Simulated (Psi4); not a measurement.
# PBE/6-31G(d) (spherical functions) run of C2H3BrO (acetyl bromide)

Aim: the vertical ionisation energy of C2H3BrO (acetyl bromide) at PBE/6-31G* (spherical functions), from 2 runs. 

Program for the calculation: Psi4 1.11.

### 1 The structure to begin with

C2H3BrO: 7 atoms, total charge 0, spin state singlet. SMILES: `CC(=O)Br`. Geometry: relaxed at PBE0-D4/def2-TZVP.

Bond lengths: C1–C2 1.490 Å, C2–O3 1.176 Å, C2–Br4 1.977 Å, C1–H5 1.089 Å, C1–H6 1.091 Å, C1–H7 1.091 Å. Angles: C1–C2–O3 128.3°, C1–C2–Br4 111.6°, O3–C2–Br4 120.1°, C2–C1–H5 109.4°, C2–C1–H6 109.3°, C2–C1–H7 109.3°, H5–C1–H6 110.7°, H5–C1–H7 110.7°, H6–C1–H7 107.4°.

### 2 A single-point energy at PBE/6-31G(d) (spherical functions)

Contents of input.in:

```
memory 2.2 GB

molecule {
  0 1
  C      0.59945892     1.11295420     0.42258056
  C     -0.65426098    -1.38214569     0.06117043
  O     -1.15178807    -2.90877983     1.59632725
  Br    -1.49662530    -1.98863439    -3.52774073
  H      1.03377468     1.37623084     2.41781009
  H     -0.64868629     2.60719844    -0.25602010
  H      2.31816483     1.18315753    -0.71412750
  units au
  symmetry c1
  no_reorient
  no_com
}

set globals {
  basis 6-31G*
  puream true
  e_convergence 1e-09
  d_convergence 1e-08
  scf_type pk
  dft_radial_points 99
  dft_spherical_points 590
}

energy('pbe')
```

On the command line:

```console
$ psi4 -n 1 input.in input.out
```

input.out:

```text
[...]
  Running in c1 symmetry.
[...]
  Nuclear repulsion =  229.004579660517550
[...]
  Multiplicity = 1
[...]
  Nalpha       = 29
  Nbeta        = 29
[...]
    Number of basis functions: 80
[...]
   @RKS iter   1: -2726.00222996442699   -1.21811e+00   2.09024e-02 ADIIS/DIIS
[...]
   @RKS iter  13: -2726.52882009499945    0.00000e+00   3.38988e-09 DIIS
[...]
    Orbital Energies [Eh]
    ---------------------
    Doubly Occupied:
       1A   -480.952727     2A    -61.808445     3A    -55.725678
       4A    -55.722615     5A    -55.722056     6A    -18.810584
       7A    -10.037574     8A     -9.924380     9A     -8.414917
      10A     -6.291415    11A     -6.280920    12A     -6.279233
      13A     -2.473472    14A     -2.471010    15A     -2.469836
      16A     -2.461963    17A     -2.461920    18A     -1.014350
      19A     -0.738813    20A     -0.688485    21A     -0.502875
      22A     -0.441494    23A     -0.433295    24A     -0.420910
      25A     -0.370322    26A     -0.361177    27A     -0.260785
      28A     -0.259664    29A     -0.244664
[...]
  @RKS Final Energy: -2726.52882009499945
   => Energetics <=
    Nuclear Repulsion Energy =            229.0045796605175497
    One-Electron Energy =               -4244.9660621931152491
    Two-Electron Energy =                1400.7065781288288235
    DFT Exchange-Correlation Energy =    -111.2739156912308118
    Empirical Dispersion Energy =           0.0000000000000000
    VV10 Nonlocal Energy =                  0.0000000000000000
    Total Energy =                      -2726.5288200949994462
[...]
 Multipole Moments:
 ------------------------------------------------------------------------------------
     Multipole            Electronic (a.u.)      Nuclear  (a.u.)        Total (a.u.)
 ------------------------------------------------------------------------------------
 L = 1.  Multiply by 2.5417464519 to convert [e a0] to [Debye]
 Dipole X            :         59.7142128          -59.2217492            0.4924636
 Dipole Y            :         90.2578779          -89.3210044            0.9368735
 Dipole Z            :        106.6277128         -106.3501391            0.2775737
 Magnitude           :                                                    1.0942118
[...]
```

It took 16 s on 1 thread of AMD EPYC 7R43 (Zen 3), shared host; peak memory 0.99 GiB.

### 3 The doublet cation: energy and forces at UPBE/6-31G(d) (spherical functions)

Contents of c2h3bro.inp:

```
memory 2200 MB

molecule {
  1 2
  C      0.317220     0.588950     0.223620
  C     -0.346220    -0.731400     0.032370
  O     -0.609500    -1.539260     0.844740
  Br    -0.791980    -1.052340    -1.866800
  H      0.547050     0.728270     1.279450
  H     -0.343270     1.379670    -0.135480
  H      1.226720     0.626100    -0.377900
  units angstrom
  symmetry c1
  no_reorient
  no_com
}

set basis 6-31G*
set reference uks
set puream true
set e_convergence 1e-09
set d_convergence 1e-08
set scf_type pk
set dft_radial_points 99
set dft_spherical_points 590
set maxiter 100

result, w = gradient("pbe", return_wfn=True)
oeprop(w, "LOWDIN_CHARGES", "DIPOLE", "WIBERG_LOWDIN_INDICES")
```

On the command line:

```console
$ psi4 c2h3bro.inp c2h3bro.out -n 1
```

c2h3bro.out:

```text
[...]
  Running in c1 symmetry.
[...]
  Nuclear repulsion =  229.004579558639108
[...]
  Multiplicity = 2
[...]
  Nalpha       = 29
  Nbeta        = 28
[...]
    Number of basis functions: 80
[...]
   @UKS iter   1: -2725.66588601811145   -8.81763e-01   2.00125e-02 ADIIS/DIIS
[...]
   @UKS iter  17: -2726.15374078976674   -5.00222e-12   9.24879e-09 DIIS
[...]
   @S^2 Observed:                7.542614937E-01
[...]
    Orbital Energies [Eh]
    ---------------------
    Alpha Occupied:
       1A   -481.256470     2A    -62.110351     3A    -56.029497
       4A    -56.024862     5A    -56.023182     6A    -19.123496
       7A    -10.300564     8A    -10.140059     9A     -8.716427
      10A     -6.596404    11A     -6.582637    12A     -6.577286
      13A     -2.777888    14A     -2.775486    15A     -2.771343
      16A     -2.761072    17A     -2.760782    18A     -1.308964
      19A     -1.015249    20A     -0.929156    21A     -0.757941
      22A     -0.707435    23A     -0.680154    24A     -0.678075
      25A     -0.599152    26A     -0.593414    27A     -0.545803
      28A     -0.533286    29A     -0.527918
    Alpha Virtual:
[...]
  @UKS Final Energy: -2726.15374078976674
   => Energetics <=
    Nuclear Repulsion Energy =            229.0045795586391080
    One-Electron Energy =               -4228.8441677657419859
    Two-Electron Energy =                1384.5998572166981830
    DFT Exchange-Correlation Energy =    -110.9140097993620344
    Empirical Dispersion Energy =           0.0000000000000000
    VV10 Nonlocal Energy =                  0.0000000000000000
    Total Energy =                      -2726.1537407897667435
  UHF NO Occupations:
  HONO-2 :   27  A 1.9997129
  HONO-1 :   28  A 1.9984841
[...]
  -Total Gradient:
     Atom            X                  Y                   Z
    ------   -----------------  -----------------  -----------------
       1        0.002241549086     0.006684975284    -0.006366857353
       2       -0.024262387025    -0.057896361353     0.023110232938
       3        0.018102979156     0.043289971138    -0.017513489250
       4        0.007570945138     0.015018802815     0.002320199920
       5       -0.002955506104    -0.003525660376    -0.008183226155
       6        0.008995479615    -0.006277034109     0.001873527268
       7       -0.009696301232     0.002697816136     0.004761947849
[...]
 Multipole Moments:
 ------------------------------------------------------------------------------------
     Multipole            Electronic (a.u.)      Nuclear  (a.u.)        Total (a.u.)
 ------------------------------------------------------------------------------------
 L = 1.  Multiply by 2.5417464519 to convert [e a0] to [Debye]
 Dipole X            :         58.7549007          -59.2217491           -0.4668484
 Dipole Y            :         88.7577200          -89.3210045           -0.5632844
 Dipole Z            :        105.0717317         -106.3501392           -1.2784075
 Magnitude           :                                                    1.4729434
[...]
```

Run time: 35 s. Hardware: 1 thread of AMD EPYC 7R43 (Zen 3), shared host; peak memory 0.99 GiB.

### 4 What came out

Level: PBE/6-31G* (spherical functions).

```
                                          quantity           value
                     singlet C2H3BrO: total energy  -2726.52882 Eh
                    singlet C2H3BrO: dipole moment          2.78 D
                      singlet C2H3BrO: HOMO energy        -6.66 eV
                      singlet C2H3BrO: LUMO energy        -2.00 eV
                    singlet C2H3BrO: HOMO–LUMO gap         4.66 eV
                      doublet cation: total energy  -2726.15374 Eh
doublet cation: HOMO energy (highest over α and β)       -14.04 eV
 doublet cation: LUMO energy (lowest over α and β)       -13.74 eV
                              doublet cation: ⟨S²⟩           0.754
          doublet cation: largest force on an atom      3.440 eV/Å
vertical ionisation energy (to the doublet cation)       10.206 eV
```

Removing an electron at fixed nuclei costs 10.21 eV (985 kJ/mol). −ε(HOMO) before ionisation, 6.66 eV, is 3.55 eV below this ionisation energy.
